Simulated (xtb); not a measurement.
**MoSF4 (SMILES [F][Mo]([F])([F])([F])=[S]): GFN2-xTB**

Aim: the solvation energy at fixed shape (ALPB, acetonitrile) of MoSF4 at GFN2-xTB, from 2 runs. 

The calculation is run with xtb 6.7.1.

3 further runs of the same task are left out: 3 set aside as unsound or not needed.

### Step 1. Starting point

MoSF4 has 6 atoms, charge 0, and is taken as a singlet. As SMILES, `[F][Mo]([F])([F])([F])=[S]`. The shape comes from GFN2-xTB, which is rough for such elements, and wasn't checked as a minimum.

Bond lengths: Mo1–S2 2.149 Å, Mo1–F3 1.757 Å, Mo1–F4 1.757 Å, Mo1–F5 1.758 Å, Mo1–F6 1.757 Å. Angles: S2–Mo1–F3 101.4°, S2–Mo1–F4 101.4°, S2–Mo1–F5 101.3°, S2–Mo1–F6 101.4°, F3–Mo1–F4 87.8°, F3–Mo1–F5 157.3°, F3–Mo1–F6 87.8°, F4–Mo1–F5 87.8°, F4–Mo1–F6 157.2°, F5–Mo1–F6 87.8°.

### Step 2. Energy and gradient at GFN2-xTB

xtb.inp reads:

```
$chrg 0
$spin 0
$end
```

input.xyz reads:

```xyz
6

Mo    -0.00025000     0.00037000    -0.12715000
S      0.00365000    -0.00700000     2.02166000
F      1.72217000     0.01265000    -0.47623000
F     -0.01201000     1.72445000    -0.46759000
F     -1.72402000    -0.00951000    -0.46972000
F      0.01046000    -1.72097000    -0.48096000
```

On the command line:

```bash
$ xtb input.xyz --json --gfn 2 --grad -I xtb.inp -P 1 > out.txt 2> xtb.err
```

Log:

```text
* xtb version 6.7.1
[...]
          :  # basis functions                  36          :
[...]
          :  # electrons                        40          :
[...]
          :  Hamiltonian                  GFN2-xTB          :
[...]
          :  net charge                          0          :
          :  unpaired electrons                  0          :
[...]
   *** convergence criteria satisfied after 14 iterations ***
[...]
         ::                     SUMMARY                     ::
         :::::::::::::::::::::::::::::::::::::::::::::::::::::
         :: total energy             -24.497862357980 Eh    ::
         :: gradient norm              0.000103183292 Eh/a0 ::
         :: HOMO-LUMO gap              3.100169683793 eV    ::
         ::.................................................::
         :: SCC energy               -24.544654186078 Eh    ::
         :: -> isotropic ES            0.116572107807 Eh    ::
         :: -> anisotropic ES         -0.005373151235 Eh    ::
         :: -> anisotropic XC          0.003547548966 Eh    ::
         :: -> dispersion             -0.004910438305 Eh    ::
         :: repulsion energy           0.046791828098 Eh    ::
         :: add. restraining           0.000000000000 Eh    ::
         :: total charge               0.000000000000 e     ::
         :::::::::::::::::::::::::::::::::::::::::::::::::::::
[...]
        20        2.0000           -0.4582020             -12.4683 (HOMO)
        21                         -0.3442729              -9.3681 (LUMO)
[...]
     #   Z          covCN         q      C6AA      α(0)
     1  42 Mo       3.865     1.234   322.040    36.943
     2  16 S        0.919    -0.087   142.741    20.208
     3   9 F        0.736    -0.287    12.177     4.121
     4   9 F        0.736    -0.287    12.175     4.121
     5   9 F        0.736    -0.287    12.177     4.121
     6   9 F        0.736    -0.287    12.176     4.121
[...]
     #   Z sym  total        # sym  WBO       # sym  WBO       # sym  WBO
 ---------------------------------------------------------------------------
     1  42 Mo   6.649 --     2 S    2.387     4 F    1.065     6 F    1.065
                             5 F    1.065     3 F    1.065
     2  16 S    2.711 --     1 Mo   2.387
     3   9 F    1.254 --     1 Mo   1.065
     4   9 F    1.254 --     1 Mo   1.065
     5   9 F    1.254 --     1 Mo   1.065
     6   9 F    1.254 --     1 Mo   1.065
 ---------------------------------------------------------------------------
[...]
molecular dipole:
                 x           y           z       tot (Debye)
 q only:        0.001      -0.002       0.396
   full:       -0.002       0.003      -0.727       1.847
molecular quadrupole (traceless):
[...]
          | TOTAL ENERGY              -24.497862357980 Eh   |
          | GRADIENT NORM               0.000103183292 Eh/α |
          | HOMO-LUMO GAP               3.100169683793 eV   |
           -------------------------------------------------
[...]
```

Standard error:

```text
normal termination of xtb
```

Run time: 0.029 s. Hardware: 1 thread of AMD EPYC 9R45 (Zen 5), shared host.

### Step 3. The charge distribution at GFN2-xTB (ALPB acetonitrile)

.CHRG reads:

```
0
```

.UHF reads:

```
0
```

start.xyz reads:

```xyz
6
start
Mo    -0.00025     0.00037    -0.12715
S      0.00365    -0.00700     2.02166
F      1.72217     0.01265    -0.47623
F     -0.01201     1.72445    -0.46759
F     -1.72402    -0.00951    -0.46972
F      0.01046    -1.72097    -0.48096
```

On the command line:

```bash
$ xtb start.xyz --alpb acetonitrile --vfukui | tee start.out
```

Log:

```text
* xtb version 6.7.1
[...]
      * Solvation model:               ALPB
        Solvent                        acetonitrile
[...]
        Solvent mass                       4.1050E+01 g/mol
[...]
          :  # basis functions                  36          :
[...]
          :  # electrons                        40          :
[...]
          :  Hamiltonian                  GFN2-xTB          :
[...]
          :  net charge                          0          :
          :  unpaired electrons                  0          :
[...]
   *** convergence criteria satisfied after 14 iterations ***
[...]
         ::                     SUMMARY                     ::
         :::::::::::::::::::::::::::::::::::::::::::::::::::::
         :: total energy             -24.506610251534 Eh    ::
         :: total w/o Gsasa/hb       -24.503092606710 Eh    ::
         :: gradient norm              0.002656981741 Eh/a0 ::
         :: HOMO-LUMO gap              3.093396485354 eV    ::
         ::.................................................::
         :: SCC energy               -24.553402079632 Eh    ::
         :: -> isotropic ES            0.123593262912 Eh    ::
         :: -> anisotropic ES         -0.005532816968 Eh    ::
         :: -> anisotropic XC          0.003644528314 Eh    ::
         :: -> dispersion             -0.004923998170 Eh    ::
         :: -> Gsolv                  -0.008921799282 Eh    ::
         ::    -> Gelec               -0.005404154458 Eh    ::
         ::    -> Gsasa               -0.008716299576 Eh    ::
         ::    -> Ghb                  0.000000000000 Eh    ::
         ::    -> Gshift               0.005198654751 Eh    ::
[...]
        20        2.0000           -0.4414129             -12.0115 (HOMO)
        21                         -0.3277327              -8.9181 (LUMO)
[...]
     #   Z          covCN         q      C6AA      α(0)
     1  42 Mo       3.865     1.276   319.868    36.819
     2  16 S        0.919    -0.094   143.029    20.228
     3   9 F        0.736    -0.296    12.277     4.138
     4   9 F        0.736    -0.295    12.276     4.138
     5   9 F        0.736    -0.296    12.277     4.138
     6   9 F        0.736    -0.295    12.276     4.138
[...]
     #   Z sym  total        # sym  WBO       # sym  WBO       # sym  WBO
 ---------------------------------------------------------------------------
     1  42 Mo   6.610 --     2 S    2.388     4 F    1.056     6 F    1.056
                             5 F    1.056     3 F    1.056
     2  16 S    2.704 --     1 Mo   2.388
     3   9 F    1.240 --     1 Mo   1.056
     4   9 F    1.240 --     1 Mo   1.056
     5   9 F    1.240 --     1 Mo   1.056
     6   9 F    1.240 --     1 Mo   1.056
 ---------------------------------------------------------------------------
[...]
molecular dipole:
                 x           y           z       tot (Debye)
 q only:        0.001      -0.002       0.392
   full:       -0.002       0.003      -0.743       1.889
molecular quadrupole (traceless):
[...]
          | TOTAL ENERGY              -24.506610251534 Eh   |
          | GRADIENT NORM               0.002656981741 Eh/α |
          | HOMO-LUMO GAP               3.093396485354 eV   |
           -------------------------------------------------
[...]
```

Standard error:

```text
normal termination of xtb
```

It took 0.038 s on 1 thread of AMD EPYC 9R45 (Zen 5), shared host.

Atomic charges (e):

```csv
atom,Mulliken
Mo1,+1.276
S2,-0.094
F3,-0.296
F4,-0.295
F5,-0.296
F6,-0.295
```

### Step 4. What came out

At GFN2-xTB:

| quantity | value |
| --- | --- |
| gas phase: total energy | -24.49786 Eh |
| gas phase: dipole moment | 1.85 D |
| gas phase: HOMO energy | -12.47 eV |
| gas phase: LUMO energy | -9.37 eV |
| gas phase: HOMO–LUMO gap | 3.10 eV |
| gas phase: dispersion energy | -12.89 kJ/mol |
| gas phase: largest force on an atom | 0.003 eV/Å |
| gas phase: mean polarisability (D4 model) | 73.6 bohr³ |
| ALPB, acetonitrile: total energy | -24.50661 Eh |
| ALPB, acetonitrile: dipole moment | 1.89 D |
| ALPB, acetonitrile: HOMO energy | -12.01 eV |
| ALPB, acetonitrile: LUMO energy | -8.92 eV |
| ALPB, acetonitrile: HOMO–LUMO gap | 3.09 eV |
| ALPB, acetonitrile: dispersion energy | -12.93 kJ/mol |
| ALPB, acetonitrile: solvent term in the energy | -23.4 kJ/mol |
| ALPB, acetonitrile: mean polarisability (D4 model) | 73.6 bohr³ |
| energy change from gas to solvent at fixed shape | -0.238 eV |

What this shows: The solvent model (ALPB, acetonitrile) lowers the energy by 0.24 eV (−5.5 kcal/mol) at the same shape. Mulliken charges (ALPB, acetonitrile) run from -0.30 on F3 to +1.28 on Mo1.
